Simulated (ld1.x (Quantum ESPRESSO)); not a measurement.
# Md: generating and testing an ultrasoft potential

Aim: build the potential from the settings below, then test how well it stands in for the atom: other configurations, scattering, ghost states and the plane-wave cutoff that it needs.

Program: ld1.x (Quantum ESPRESSO) 7.5. Reference atom: PBE, scalar-relativistic, spherical and spin-unpolarised. All values are calculated.

## Step 1: Starting point

The settings as typed:

```json
{
  "element": "mendelevium (Md, Z = 101)",
  "type": "ultrasoft",
  "frozen core": "[Xe] 4f14 5d10",
  "valence charge": "23",
  "reference configuration": "5f13 6s2 6p6 6d0 7s0.5 7p0 (charge +1.5)",
  "partial waves": "6s (bound): rcut 1.95, rcutus 2.35 bohr; 7s (bound): rcut 1.95, rcutus 2.35 bohr; 6p (bound): rcut 2.05, rcutus 2.25 bohr; 7p (bound, empty): rcut 2.05, rcutus 2.25 bohr; 6d (bound, empty): rcut 2.15, rcutus 2.85 bohr; 6d channel at 0.75 Ry: rcut 2.15, rcutus 2.85 bohr; 5f (bound): rcut 0.85, rcutus 1.15 bohr; 5f channel at 0.05 Ry: rcut 0.85, rcutus 1.15 bohr",
  "local potential": "all-electron potential smoothed inside 1.10 bohr (lloc = -1)",
  "core correction": "not asked for",
  "augmentation charge": "built from norm-conserving waves at rcut, not smoothed further"
}
```

The nodes and maxima of the atom's own shells, from an earlier all-electron run, set the scale for the radii.

All-electron outer shells of the reference configuration (PBE, scalar-relativistic, ld1.x):

```tsv
shell	level (eV)	outermost node (bohr)	outermost maximum (bohr)
5p	-302.95	0.35	0.60
5d	-152.29	0.37	0.67
6s	-72.90	0.65	1.12
6p	-36.09	0.75	1.38
5f	-16.20	0.36	0.81
7s	-12.77	1.47	2.89
6d	-9.44	0.89	2.14
7p	-7.64	1.92	4.04
```

## Step 2: Generating the potential

Input file Md.in:

```
 &input
   title='Md', zed=101., rel=1, dft='PBE', iswitch=3,
   config='[Rn] 5f13 6d0 7s0.5 7p0',
   nld=4, rlderiv=3.10, eminld=-7.0, emaxld=5.0, deld=0.02
 /
 &inputp
   pseudotype=3, tm=.true., lloc=-1, rcloc=1.10,
   nlcc=.false.,
   file_pseudopw='Md.UPF', file_wfcaegen='ae.wfc', file_wfcncgen='nc.wfc', file_beta='beta', file_chi='chi', file_wfcusgen='us.wfc'
 /
8
6S  1  0   2.00   0.00  1.95  2.35  0.0
7S  2  0   0.50   0.00  1.95  2.35  0.0
6P  2  1   6.00   0.00  2.05  2.25  0.0
7P  3  1   0.00   0.00  2.05  2.25  0.0
6D  3  2   0.00   0.00  2.15  2.85  0.0
6D  3  2   0.00   0.75  2.15  2.85  0.0
5F  4  3  13.00   0.00  0.85  1.15  0.0
5F  4  3   0.00   0.05  0.85  1.15  0.0
 &test
   configts(1)='5f13 6s2 6p6 6d0 7s0.5 7p0'
 /
```

On the command line:

```sh
ld1.x < Md.in > Md.out
```

Output in Md.out (without the banner and most projector matrices):

```text
     Program LD1 v.7.5
     --------------------------- All-electron run ----------------------------

     Md
     scalar relativistic calculation

     atomic number is101.00
     dft =PBE   lsd =0 sic =0 latt =0  beta=0.20 tr2=1.0E-14
     Exchange-correlation= PBE
                           (   1   4   3   4   0   0   0)
     mesh =1299 r(mesh) = 100.47204 a.u. xmin = -7.00 dx = 0.01250
     1 Ry =  13.60569312 eV, c = 137.03599908

     n l     nl                  e(Ry)          e(Ha)          e(eV)
     1 0     1S 1( 2.00)    -10782.5048     -5391.2524   -146703.4509
     2 0     2S 1( 2.00)     -2092.5844     -1046.2922    -28471.0612
     2 1     2P 1( 6.00)     -1668.8010      -834.4005    -22705.1950
     3 0     3S 1( 2.00)      -543.9433      -271.9717     -7400.7262
     3 1     3P 1( 6.00)      -428.9390      -214.4695     -5836.0124
     4 0     4S 1( 2.00)      -146.2481       -73.1241     -1989.8070
     4 1     4P 1( 6.00)      -108.9025       -54.4513     -1481.6947
     3 2     3D 1(10.00)      -344.4333      -172.2167     -4686.2539
     5 0     5S 1( 2.00)       -34.2551       -17.1276      -466.0650
     5 1     5P 1( 6.00)       -22.2662       -11.1331      -302.9476
     4 2     4D 1(10.00)       -76.6968       -38.3484     -1043.5135
     6 0     6S 1( 2.00)        -5.3579        -2.6789       -72.8977
     5 2     5D 1(10.00)       -11.1933        -5.5967      -152.2928
     4 3     4F 1(14.00)       -44.3358       -22.1679      -603.2190
     6 1     6P 1( 6.00)        -2.6527        -1.3263       -36.0917
     5 3     5F 1(13.00)        -1.1906        -0.5953       -16.1996
     6 2     6D 1( 0.00)        -0.6935        -0.3467        -9.4354
     7 0     7S 1( 0.50)        -0.9387        -0.4694       -12.7717
     7 1     7P 1( 0.00)        -0.5614        -0.2807        -7.6385

     final scf error:  5.5E-15 reached in  39 iterations

     Etot =  -71307.091337 Ry,  -35653.545668 Ha, -970182.402221 eV

     Ekin =   88186.780474 Ry,   44093.390237 Ha, 1199842.272633 eV
     Encl = -184466.513144 Ry,  -92233.256572 Ha,-2509794.769302 eV
     Eh   =   26095.201244 Ry,   13047.600622 Ha,  355043.300113 eV
     Exc  =   -1122.559911 Ry,    -561.279956 Ha,  -15273.205665 eV

     normalization and overlap integrals

     s(1S/1S) =  1.000000  <r> =   0.0118  <r2> =    0.0002  r(max) =   0.0067
     s(2S/2S) =  1.000000  <r> =   0.0494  <r2> =    0.0029  r(max) =   0.0412
     s(2P/2P) =  1.000000  <r> =   0.0475  <r2> =    0.0028  r(max) =   0.0368
     s(3S/3S) =  1.000000  <r> =   0.1278  <r2> =    0.0188  r(max) =   0.1176
     s(3P/3P) =  1.000000  <r> =   0.1346  <r2> =    0.0211  r(max) =   0.1237
     s(4S/4S) =  1.000000  <r> =   0.2743  <r2> =    0.0849  r(max) =   0.2618
     s(4P/4P) =  1.000000  <r> =   0.3003  <r2> =    0.1023  r(max) =   0.2858
     s(3D/3D) =  1.000000  <r> =   0.1231  <r2> =    0.0177  r(max) =   0.1013
     s(5S/5S) =  1.000000  <r> =   0.5552  <r2> =    0.3446  r(max) =   0.5339
     s(5P/5P) =  1.000000  <r> =   0.6321  <r2> =    0.4484  r(max) =   0.5974
     s(4D/4D) =  1.000000  <r> =   0.3102  <r2> =    0.1105  r(max) =   0.2893
     s(6S/6S) =  1.000000  <r> =   1.2266  <r2> =    1.6833  r(max) =   1.1161
     s(5D/5D) =  1.000000  <r> =   0.7295  <r2> =    0.6044  r(max) =   0.6686
     s(4F/4F) =  1.000000  <r> =   0.2995  <r2> =    0.1041  r(max) =   0.2460
     s(6P/6P) =  1.000000  <r> =   1.5781  <r2> =    2.8139  r(max) =   1.3804
     s(5F/5F) =  1.000000  <r> =   1.0807  <r2> =    1.4510  r(max) =   0.8064
     s(6D/6D) =  1.000000  <r> =   2.8273  <r2> =    9.4331  r(max) =   2.1380
     s(7S/7S) =  1.000000  <r> =   3.3156  <r2> =   12.3176  r(max) =   2.8860
     s(7P/7P) =  1.000000  <r> =   4.5555  <r2> =   23.2054  r(max) =   4.0446

     ------------------------ End of All-electron run ------------------------

     --------------------- Generating US pseudopotential ---------------------

      Generating local potential from pseudized AE potential:
      Matching radius rcloc =   1.1000

      Local pseudo, rcloc= 1.089 Estimated cut-off energy=    21.09 Ry

      Wfc   6S  rcut= 1.935  Using Troullier-Martins method
      Wfc-us  6S rcutus= 2.363  Estimated cut-off energy=    10.44 Ry

      Wfc   7S  rcut= 1.935  Using Troullier-Martins method
      Wfc-us  7S rcutus= 2.363  Estimated cut-off energy=    21.23 Ry

      Wfc   6P  rcut= 2.034  Using Troullier-Martins method
      Wfc-us  6P rcutus= 2.248  Estimated cut-off energy=    16.65 Ry

      Wfc   7P  rcut= 2.034  Using Troullier-Martins method
      Wfc-us  7P rcutus= 2.248  Estimated cut-off energy=    29.74 Ry

      Wfc   6D  rcut= 2.138  Using Troullier-Martins method
      Wfc-us  6D rcutus= 2.815  Estimated cut-off energy=    14.36 Ry

      Wfc   6D  rcut= 2.138  Using Troullier-Martins method
      Wfc-us  6D rcutus= 2.815  Estimated cut-off energy=    24.00 Ry

      Wfc   5F  rcut= 0.848  Using Troullier-Martins method
      Wfc-us  5F rcutus= 1.144  Estimated cut-off energy=   119.84 Ry

      Wfc   5F  rcut= 0.848  Using Troullier-Martins method
      Wfc-us  5F rcutus= 1.144  Estimated cut-off energy=   125.08 Ry

     ------------------- End of pseudopotential generation -------------------

     [... the all-electron block is printed once more ...]


     Computing logarithmic derivative in   3.09148

       Warning: n=3, l=1 expected 1 nodes, found 2
       Setting wfc to zero for this iteration
       (This warning will only be printed once per wavefunction)

       Zero norm: self consistency problem; state:  6 (l=  1, j=0.0)
     Computing logarithmic derivative in   3.09148
     Computing the partial wave expansion
     R is outside the sphere for l=    0 j= 0.00
     R is outside the sphere for l=    0 j= 0.00
     R is outside the sphere for l=    1 j= 0.00
     R is outside the sphere for l=    1 j= 0.00
     R is outside the sphere for l=    2 j= 0.00
     R is outside the sphere for l=    2 j= 0.00
     R is outside the sphere for l=    3 j= 0.00
     R is outside the sphere for l=    3 j= 0.00

     ---------------------- Testing the pseudopotential ----------------------

     Md
     scalar relativistic calculation

     atomic number is101.00   valence charge is 23.00
     dft =PBE   lsd =0 sic =0 latt =0  beta=0.20 tr2=1.0E-14
     mesh =1299 r(mesh) = 100.47204 xmin = -7.00 dx = 0.01250

     n l     nl             e AE (Ry)        e PS (Ry)    De AE-PS (Ry)
     4 3     5F   1(13.00)       -1.19065       -1.23308        0.04243  !
     1 0     6S   1( 2.00)       -5.35788       -5.39950        0.04162  !
     2 1     6P   1( 6.00)       -2.65269       -2.69059        0.03789  !
     3 2     6D   1( 0.00)       -0.69349       -0.72044        0.02695  !
     2 0     7S   1( 0.50)       -0.93870       -0.79454       -0.14416  !
     3 1     7P   1( 0.00)       -0.56142       -0.56142        0.00000

     eps = 4.2E-15  iter = 24

     Etot =  -71307.091337 Ry,  -35653.545668 Ha, -970182.402221 eV
     Etotps =  -363.829415 Ry,    -181.914708 Ha,   -4950.151376 eV

     Ekin =     205.013127 Ry,     102.506563 Ha,    2789.345687 eV
     Encl =    -945.901218 Ry,    -472.950609 Ha,  -12869.641693 eV
     Ehrt =     330.427059 Ry,     165.213530 Ha,    4495.689167 eV
     Ecxc =     -32.718790 Ry,     -16.359395 Ha,    -445.161817 eV
     Epseu=      79.350406 Ry,      39.675203 Ha,    1079.617280 eV

     ---------------------- End of pseudopotential test ----------------------
```

Run time: 6.8 s. Hardware: 1 thread, shared host. (Generation and the later configuration tests together.)

Partial waves on a coarse radial grid (AE all-electron, PS pseudo):

```csv
r (bohr),7p AE,7p PS
0.143,0.0112,-0.0199
0.285,-0.0691,-0.0750
0.428,0.1137,-0.1545
0.570,0.1333,-0.2411
0.713,0.0201,-0.3189
0.855,-0.1105,-0.3727
0.998,-0.2041,-0.3943
1.140,-0.2475,-0.3815
1.283,-0.2484,-0.3382
1.425,-0.2178,-0.2734
1.568,-0.1661,-0.1958
1.710,-0.1024,-0.1152
1.853,-0.0321,-0.0358
1.995,0.0394,0.0390
2.138,0.1099,0.1100
2.280,0.1764,0.1764
2.423,0.2386,0.2386
2.565,0.2947,0.2947
2.708,0.3451,0.3451
2.850,0.3891,0.3891
2.992,0.4269,0.4269
3.135,0.4589,0.4589
3.278,0.4852,0.4852
3.420,0.5059,0.5059
3.563,0.5217,0.5217
3.705,0.5327,0.5327
```

(Part 1 of 2 ends here.)
